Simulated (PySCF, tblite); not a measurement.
# C₆H₁₂GeOS: geometry, infrared bands and NMR shifts

Wanted: the infrared bands and NMR shifts of C₆H₁₂GeOS (`C[S][Ge@H]([CH3])/[CH]=C/C(C)=O`), by calculation.

Programs: tblite 0.8.0 and PySCF 2.14.0, with density-fitted response routines of our own. Each step states its level of theory. These are calculated values for one molecule in the gas phase, unless marked as measured. Atoms count from 0, in the outputs and in this text.

### 1 The starting structure

21 atoms, charge 0, multiplicity 1; geometry from: force field or distance geometry start.

Bonds of the start (Å): C0–S1 1.81, S1–Ge2 2.23, Ge2–C3 1.96, Ge2–C4 1.91, C4–C5 1.33, C5–C6 1.48, C6–C7 1.50, C6–O8 1.25, C0–H9 1.11, C0–H10 1.12, C0–H11 1.10, Ge2–H12 1.55, C3–H13 1.10, C3–H14 1.10, C3–H15 1.12, C4–H16 1.09, C5–H17 1.09, C7–H18 1.11, C7–H19 1.11, C7–H20 1.11.

### 2 Optimising the geometry with GFN2-xTB

Job settings and geometry (Å):

```
{"job": {"kind": "relax", "xc": "GFN2-xTB", "basis": "xTB"}, "charge": 0, "multiplicity": 1}
C     -2.354600    -1.422100    -0.447100
S     -1.962200    -1.415900     1.316900
Ge    -1.051300     0.615900     1.306100
C     -2.422200     1.959700     0.901400
C      0.336300     0.715300    -0.003500
C      1.377100    -0.109300     0.049300
C      2.473200    -0.074700    -0.943400
C      3.618500    -1.031700    -0.811400
O      2.459100     0.743900    -1.892400
H     -2.847500    -2.385900    -0.701400
H     -3.074000    -0.599000    -0.679000
H     -1.444400    -1.310200    -1.050500
H     -0.464500     0.917100     2.710100
H     -1.978500     2.965200     1.008400
H     -2.794200     1.823200    -0.124500
H     -3.266600     1.841600     1.635000
H      0.248800     1.453400    -0.799200
H      1.434500    -0.838800     0.855700
H      4.121700    -0.883500     0.164900
H      4.352900    -0.875800    -1.626700
H      3.228900    -2.071400    -0.869200
```

On the command line:

```
$ OMP_NUM_THREADS=1 python probes_run.py task.json out
```

The driver reads the jobs from task.json and runs them one after another.

The log of the run:

```text
step      E/eV     max force
  0    -766.27672    2.906
  1    -766.38861    2.978
  2    -766.46428    0.310
  3    -766.47623    0.263
  4    -766.48869    0.240
  5    -766.49717    0.234
  6    -766.51045    0.263
  7    -766.51907    0.281
  8    -766.52489    0.197
  9    -766.52877    0.202
 10    -766.53260    0.189
 11    -766.53546    0.101
 12    -766.53685    0.082
 13    -766.53765    0.080
 14    -766.53846    0.095
 15    -766.53925    0.068
 16    -766.53979    0.047
 17    -766.54018    0.045
 18    -766.54064    0.066
 19    -766.54123    0.075
 20    -766.54182    0.059
 21    -766.54227    0.042
 22    -766.54263    0.041
 23    -766.54301    0.050
 24    -766.54352    0.060
 25    -766.54406    0.051
 26    -766.54451    0.049
 27    -766.54485    0.041
 28    -766.54512    0.044
 29    -766.54533    0.040
 30    -766.54550    0.030
 31    -766.54563    0.032
 32    -766.54577    0.030
 33    -766.54592    0.031
 34    -766.54605    0.026
 35    -766.54615    0.021
 36    -766.54623    0.022
 37    -766.54630    0.020
 38    -766.54638    0.026
 39    -766.54646    0.024
 40    -766.54652    0.021
 41    -766.54658    0.021
 42    -766.54665    0.021
 43    -766.54674    0.026
 44    -766.54682    0.024
 45    -766.54687    0.016
 46    -766.54692    0.013
 47    -766.54696    0.018
 48    -766.54702    0.026
 49    -766.54710    0.027
 50    -766.54717    0.022
 51    -766.54724    0.017
 52    -766.54729    0.020
 53    -766.54733    0.020
 54    -766.54738    0.015
 55    -766.54741    0.017
 56    -766.54745    0.018
 57    -766.54749    0.016
 58    -766.54753    0.017
 59    -766.54757    0.013
 60    -766.54760    0.014
 61    -766.54764    0.015
 62    -766.54768    0.018
 63    -766.54770    0.016
 64    -766.54772    0.010
 65    -766.54774    0.010
```

Step by step: (not every step is listed)

```tsv
step	energy from step 0 (eV)	largest force (eV/Å)
0	0.0000	2.9058
1	-0.1119	2.9777
2	-0.1876	0.3098
3	-0.1995	0.2632
4	-0.2120	0.2396
5	-0.2205	0.2336
6	-0.2337	0.2632
7	-0.2424	0.2813
8	-0.2482	0.1966
13	-0.2609	0.0797
18	-0.2639	0.0656
23	-0.2663	0.0498
28	-0.2684	0.0439
33	-0.2692	0.0306
38	-0.2697	0.0262
43	-0.2700	0.0256
48	-0.2703	0.0258
53	-0.2706	0.0198
58	-0.2708	0.0167
60	-0.2709	0.0137
61	-0.2709	0.0154
62	-0.2710	0.0185
63	-0.2710	0.0162
64	-0.2710	0.0103
65	-0.2710	0.0097
```

Distances of close pairs at the start and the end, largest changes first:

```tsv
bond	before (Å)	after (Å)	change (Å)
Ge2–C4	1.911	1.971	+0.060
C6–O8	1.253	1.210	-0.044
C3–H15	1.125	1.087	-0.038
Ge2–H12	1.551	1.515	-0.036
C0–H10	1.118	1.086	-0.032
C0–H9	1.112	1.085	-0.027
Ge2–C3	1.962	1.985	+0.024
C7–H20	1.112	1.089	-0.023
```

The final coordinates are the input of the step that follows.

### 3 Vibrational analysis with GFN2-xTB

Job settings and geometry (Å):

```
{"job": {"kind": "ir", "xc": "GFN2-xTB", "basis": "xTB"}, "charge": 0, "multiplicity": 1}
C     -2.394775    -1.498160    -0.480157
S     -1.963342    -1.402963     1.291509
Ge    -1.084063     0.645634     1.343095
C     -2.423969     2.050840     0.928134
C      0.386528     0.714916     0.032593
C      1.432820    -0.109046     0.034373
C      2.487655    -0.035538    -1.003857
C      3.612350    -1.021036    -0.815424
O      2.442961     0.748971    -1.923629
H     -2.785668    -2.496284    -0.646127
H     -3.157154    -0.762163    -0.716832
H     -1.507697    -1.341952    -1.087888
H     -0.542436     0.778993     2.752155
H     -1.982418     3.034299     1.055804
H     -2.763588     1.959989    -0.101303
H     -3.285857     1.969830     1.584787
H      0.326727     1.445125    -0.766184
H      1.545861    -0.867036     0.798317
H      4.084116    -0.853247     0.151027
H      4.348752    -0.910002    -1.606639
H      3.214278    -2.034224    -0.824224
```

The log of the run:

```text
mode    cm-1     km/mol
  1     -19.0      4.47
  2      34.8      3.16
  3      54.2      7.22
  4      62.6      2.64
  5      77.4      1.12
  6     102.2      0.11
  7     124.4      0.34
  8     131.8      0.34
  9     133.6      3.22
 10     153.5      2.64
 11     163.9      3.45
 12     211.4      4.08
 13     230.0     13.11
 14     371.7     18.11
 15     382.8      6.83
 16     514.5     10.50
 17     541.2     15.55
 18     564.4     12.43
 19     595.7    131.59
 20     620.1    162.98
 21     686.9      9.08
 22     714.2      3.53
 23     724.3     15.37
 24     770.0    137.81
 25     796.9    124.23
 26     894.7      4.53
 27     943.3      0.30
 28     954.5      1.45
 29     983.0     25.22
 30     989.2     20.06
 31    1012.7     26.77
 32    1145.4     30.23
 33    1181.6    208.21
 34    1287.8     58.59
 35    1311.1      7.86
 36    1319.6      1.37
 37    1365.4     38.36
 38    1447.7      2.35
 39    1449.5      2.41
 40    1452.0     11.77
 41    1453.3      4.49
 42    1456.9      9.42
 43    1460.3      4.35
 44    1614.6     88.90
 45    1736.9    252.39
 46    1896.1    375.51
 47    3005.4     16.75
 48    3014.8      4.65
 49    3020.0      9.74
 50    3020.6      5.54
 51    3022.7     14.70
 52    3025.7      8.56
 53    3026.9      3.49
 54    3031.0     16.46
 55    3050.4     22.98
 56    3058.6      3.44
 57    3059.3     18.75
```

The strongest bands and the atoms that carry them (share of the mass-weighted mode):

```tsv
cm⁻¹	km/mol	atoms
596	131.6	H12 72 %, H14 12 %
620	163.0	H12 82 %
770	137.8	H13 39 %, H15 34 %, C3 17 %
797	124.2	H14 38 %, H15 17 %, C3 16 %, H12 16 %
1182	208.2	C6 42 %, H16 30 %
1615	88.9	C5 51 %, C4 43 %
1737	252.4	C6 60 %, O8 35 %
1896	375.5	H12 98 %
```

### 4 Shielding tensors: PBE0/pcSseg-1

Same as in step 3 but for these lines:

```diff
@@ -1,2 +1,2 @@
-{"job": {"kind": "ir", "xc": "GFN2-xTB", "basis": "xTB"}, "charge": 0, "multiplicity": 1}
+{"job": {"kind": "nmr", "xc": "PBE0", "basis": "pcSseg-1"}, "charge": 0, "multiplicity": 1}
 C     -2.394775    -1.498160    -0.480157
```

Level: GIAO PBE0/pcSseg-1 NMR shielding, non-relativistic, gas phase.

The log of the run:

```text
coarse grid: 79656 points
cycle   1  E = -2785.0488756568  dE =  2.385e-01  |g| = 1.204e+00  |ddm| = 4.209e+00
cycle   2  E = -2784.6151643028  dE =  4.337e-01  |g| = 1.888e+00  |ddm| = 3.158e+00
cycle   3  E = -2785.2109875842  dE = -5.958e-01  |g| = 4.364e-01  |ddm| = 2.678e+00
cycle   4  E = -2785.2458318385  dE = -3.484e-02  |g| = 8.718e-02  |ddm| = 4.186e-01
cycle   5  E = -2785.2467991496  dE = -9.673e-04  |g| = 2.181e-02  |ddm| = 8.384e-02
cycle   6  E = -2785.2468972003  dE = -9.805e-05  |g| = 8.633e-03  |ddm| = 2.996e-02
cycle   7  E = -2785.2469131005  dE = -1.590e-05  |g| = 3.564e-03  |ddm| = 9.143e-03
cycle   8  E = -2785.2469162220  dE = -3.121e-06  |g| = 7.516e-04  |ddm| = 3.767e-03
final grid: 167704 points
cycle   9  E = -2785.2468835051  dE =  9.454e-08  |g| = 1.448e-03  |ddm| = 5.462e-03
cycle  10  E = -2785.2468822144  dE =  1.291e-06  |g| = 2.976e-03  |ddm| = 3.831e-03
cycle  11  E = -2785.2468839237  dE = -1.709e-06  |g| = 1.838e-04  |ddm| = 2.720e-03
cycle  12  E = -2785.2468839314  dE = -7.643e-09  |g| = 1.951e-05  |ddm| = 1.371e-04
cycle  13  E = -2785.2468839315  dE = -7.913e-11  |g| = 1.026e-05  |ddm| = 3.492e-05
converged SCF energy = -2785.2468839315

GIAO shielding tensors (ppm)
atom      isotropic    diamagn.    paramagn.     s11        s22        s33       span
  0 C      173.914     252.201     -78.288    164.385    166.718    190.638     26.253
  1 S      649.376    1058.904    -409.527    578.620    612.098    757.411    178.791
  2 Ge    1357.621    2757.904   -1400.283   1204.796   1405.386   1462.682    257.886
  3 C      187.875     251.247     -63.371    172.434    193.736    197.457     25.023
  4 C       30.462     263.086    -232.625    -81.445      2.051    170.779    252.224
  5 C       37.643     260.876    -223.233    -81.376     54.451    139.855    221.231
  6 C      -10.299     247.285    -257.583   -101.143    -32.314    102.561    203.704
  7 C      152.984     252.207     -99.223    134.260    135.713    188.979     54.719
  8 O     -306.625     402.967    -709.592   -899.176   -395.058    374.359   1273.535
  9 H       29.807      29.570       0.237     23.970     26.374     39.078     15.109
 10 H       29.701      31.325      -1.624     23.528     28.396     37.178     13.650
 11 H       29.830      33.954      -4.124     23.450     29.876     36.164     12.715
 12 H       26.531      30.315      -3.784     20.240     21.119     38.235     17.995
 13 H       31.134      29.809       1.324     25.837     27.691     39.873     14.035
 14 H       30.721      31.999      -1.279     25.630     28.999     37.533     11.903
 15 H       31.223      28.238       2.986     25.867     28.261     39.542     13.675
 16 H       23.849      35.828     -11.979     19.982     22.678     28.889      8.907
 17 H       24.663      36.747     -12.083     18.543     22.975     32.472     13.928
 18 H       29.342      28.421       0.921     26.220     29.108     32.699      6.479
 19 H       29.600      26.330       3.270     26.121     27.936     34.743      8.622
 20 H       29.335      29.858      -0.523     26.099     29.456     32.451      6.352
```

Run time: 84 s. Hardware: 1 thread of Arm Neoverse V2, shared host; peak memory 1.1 GiB.

Shifts follow as δ = σ(reference) − σ, with reference shieldings (ppm) from runs at the same level and on the same kind of geometry: ¹H TMS 31.72, ¹³C TMS 186.9, ¹⁷O H2O 336.1, ³³S CS2 504, ⁷³Ge GeMe4 1331. The references are single molecules in the gas phase, so shifts against H2O, NH3, PH3, H3PO4 or CFCl3 are not on the usual liquid scales and can be off by tens of ppm. Atoms listed in one row are averaged.

```tsv
atoms	environment	σ (ppm)	δ (ppm)
C6	ketone carbonyl carbon	-10.3	197.2
C4	β carbon of a C=C–C=O unit	30.5	156.5
C5	α carbon of a C=C–C=O unit	37.6	149.3
C7	methyl carbon α to a carbonyl	153.0	33.9
C0	methyl carbon bonded to S	173.9	13.0
C3	methyl carbon bonded to Ge	187.9	-1.0
H16	hydrogen on a β carbon of a C=C–C=O unit	23.85	7.87
H17	hydrogen on an α carbon of a C=C–C=O unit	24.66	7.05
H12	hydrogen on a germanium bonded to 2 C, S	26.53	5.19
H18, H19, H20	hydrogen on a methyl carbon α to a carbonyl	29.43	2.29
H9, H10, H11	hydrogen on a methyl carbon bonded to S	29.78	1.94
H13, H14, H15	hydrogen on a methyl carbon bonded to Ge	31.03	0.69
S1	sulfur bonded to C, Ge	649	-146
Ge2	germanium bonded to 2 C, S, H	1358	-27
O8	ketone oxygen	-306.6	642.7
```

Charges from the same density, by scheme (e):

```tsv
atoms	Mulliken	IAO	Hirshfeld	ESP fit
C0	-0.39	-0.50	-0.12	-0.33
S1	-0.24	-0.17	-0.12	-0.30
Ge2	0.53	0.71	0.36	0.54
C3	-0.53	-0.68	-0.20	-0.63
C4	-0.36	-0.34	-0.11	-0.20
C5	-0.18	-0.19	-0.06	-0.41
C6	0.21	0.38	0.16	0.83
C7	-0.26	-0.48	-0.12	-0.65
O8	-0.36	-0.42	-0.24	-0.55
```

Mayer bond orders: C0–S1 0.98, S1–Ge2 1.02, Ge2–C3 1.02, Ge2–C4 0.86, C4–C5 1.80, C5–C6 0.95, C6–C7 1.02, C6–O8 2.02.

### 5 Outcome

| quantity | value |
| --- | --- |
| strongest single infrared mode (GFN2-xTB) | 1896 cm⁻¹, 376 km/mol |
| zero-point energy (GFN2-xTB) | 99.3 kcal/mol |
| ¹³C shifts against TMS (PBE0/pcSseg-1) | 197.2, 156.5, 149.3, 33.9, 13.0, -1.0 ppm |
| ¹H shifts against TMS (PBE0/pcSseg-1, means over atoms taken as alike) | 7.87, 7.05, 5.19, 2.29, 1.94, 0.69 ppm |
| ³³S shifts against CS2 (PBE0/pcSseg-1) | -146 ppm |
| ⁷³Ge shifts against GeMe4 (PBE0/pcSseg-1) | -27 ppm |
| ¹⁷O shifts against H2O (PBE0/pcSseg-1) | 642.7 ppm |

Relaxing lowered the energy by 0.271 eV in 65 steps; the close pair that moved most is Ge2–C4, from 1.911 to 1.971 Å. The lowest mode is slightly imaginary (19i cm⁻¹), a soft motion within the noise of the Hessian, so the minimum is not strictly shown. The strongest single mode, at 1896 cm⁻¹, moves mainly H12. Unscaled tight-binding wavenumbers are off by several per cent, some by more. Its intensities can rank the bands wrongly. The most deshielded carbon is C6 (ketone carbonyl carbon), at 197.2 ppm: the double bond to the heteroatom, with no lone-pair donor beside it, deshields it most. H16 (hydrogen on a β carbon of a C=C–C=O unit) lies farthest downfield among hydrogen, at 7.87 ppm; olefinic region. At PBE0/pcSseg-1: Shielding is most anisotropic at O8 (span 1274 ppm, paramagnetic term -710 ppm). Spin-orbit coupling is left out, which matters for shieldings and couplings at and beside the heavy atoms.
